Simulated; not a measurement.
## One input on several machines: PBE with gradient, C8H6S2, SMILES c1csc(c1)c1cccs1

Program: an electronic-structure code. No other job shared the machine, and each run was timed once from launch to exit. Hardware: an Arm Neoverse N1 node (56 of its 64 cores, memory capped at 64 GiB); a node with four NVIDIA GB300 Max-Q cards and 144 Grace (Neoverse V2) cores; a node with four NVIDIA GB200 cards and 144 Grace (Neoverse V2) cores; a node with eight NVIDIA H100 80GB cards and 96 AMD EPYC 7R13 cores; an Intel Xeon 6975P-C node (Granite Rapids, 96 cores, 192 hardware threads, 360 GiB). Times and memory are rounded to two significant figures, and ratios are formed from the unrounded values. A row is a single run, so small differences between rows aren't established. System services beside the runs took up to 5 cores (rounded up). Runs with a thread on every core shared the cores with them. Precision is the program's default, which works at lower precision where that pays. Card memory is the largest of readings taken every 0.4 s, so short peaks can be missed, and it isn't given for runs under about 3 s. It shows what a run took, which needn't be the least that it can run in: the program holds more work at once where threads and free memory allow. The program fits or factors the two-electron integrals of a Gaussian basis by default.

Commands are shown without the flags for output files and display.

```
atoms           : 16
electrons       : 86
basis           : cc-pvqz
basis functions : 738
```

Input used:

```yaml
crystal:
  periodic: [false, false, false]
  atoms:
    - { symbol: C, position_ang: [-2.8800, -0.5900, 0.5200] }
    - { symbol: C, position_ang: [-3.1900, 0.6900, 0.1300] }
    - { symbol: S, position_ang: [-1.8000, 1.5800, -0.3200] }
    # ... 12 more atoms, left out here ...
    - { symbol: H, position_ang: [3.9300, 1.5200, -0.9600] }
basis:
  gaussian: { orbitals: cc-pvqz }
output: { forces: true }
```

| machine share | command | wall time | stage clocks | outside them | CPU time | SCF iterations | threads | host memory (GiB) | fullest card (GiB) | from the log |
| --- | --- | --- | --- | --- | --- | --- | --- | --- | --- | --- |
| 1 × GB300 | dft run input.yaml --backend cuda --devices 1 | 6.0 s | 5.3 s | 0.71 s | 2.8 min | 26 | 144 | 1.4 | 5.4 |  |
| 1 × H100 | dft run input.yaml --backend cuda --devices 1 | 3.4 s | 2.4 s | 1.1 s | 69 s | 26 | 96 | 1.3 | 9.8 |  |
| 56 threads, Neoverse N1 | taskset -c 8-63 dft run input.yaml --threads 56 --backend cpu --max-ram 64GiB | 5.1 s | 4.9 s | 0.17 s | 2.7 min | 26 | 56 | 3.0 |  |  |
| 96 threads, EPYC 7R13 | dft run input.yaml --backend cpu | 4.1 s | 3.9 s | 0.21 s | 3.7 min | 26 | 96 | 3.3 |  |  |
| 96 threads, Xeon 6975P-C | dft run input.yaml --backend cpu | 2.4 s | 2.3 s | 0.12 s | 2.2 min | 26 | 96 | 3.2 |  | workers unbound |

The stage clocks are the program's own, summed: integrals and mean field (with any wait for a card to open). Outside them lie the rest of start-up, exit and work without a clock of its own.

SCF iterations count the mean-field evaluations that the program logged over all starts and steps, those after a first convergence included.

«workers unbound»: the program didn't bind its workers to cores in this run.

Among these rows the slowest by wall time (1 × GB300) takes 2.5 times as long as the fastest (96 threads, Xeon 6975P-C). Up to 31 % of a wall time lies outside the stage clocks (1 × H100), so the wall times show the speed at the clocked work only in part. On the stage clocks alone the slowest (1 × GB300) takes 2.3 times as long as the fastest (96 threads, Xeon 6975P-C, with 1 × H100 within 5 %).

The gap between 1 × GB300 and 1 × H100 wasn't traced; the GB300's low double-precision throughput is a possible cause. The two also ran in unlike memory regimes: by the logs 2.9 GiB against 8.0 GiB were held for the integral factors and their scratch space.

How long does the same input take on 1 × GB200 (dft run input.yaml --backend cuda --devices 1)?

3.5 s, in 26 SCF iterations, about 1 % more than the time on 1 × H100 (too small a difference for single runs to establish); peak host memory 1.2 GiB, 10 GiB on the fullest card. Of the wall time 2.8 s is on the stage clocks and 0.63 s outside. On the stage clocks alone it is 1.2 times that on 1 × H100 (2.8 s against 2.4 s).
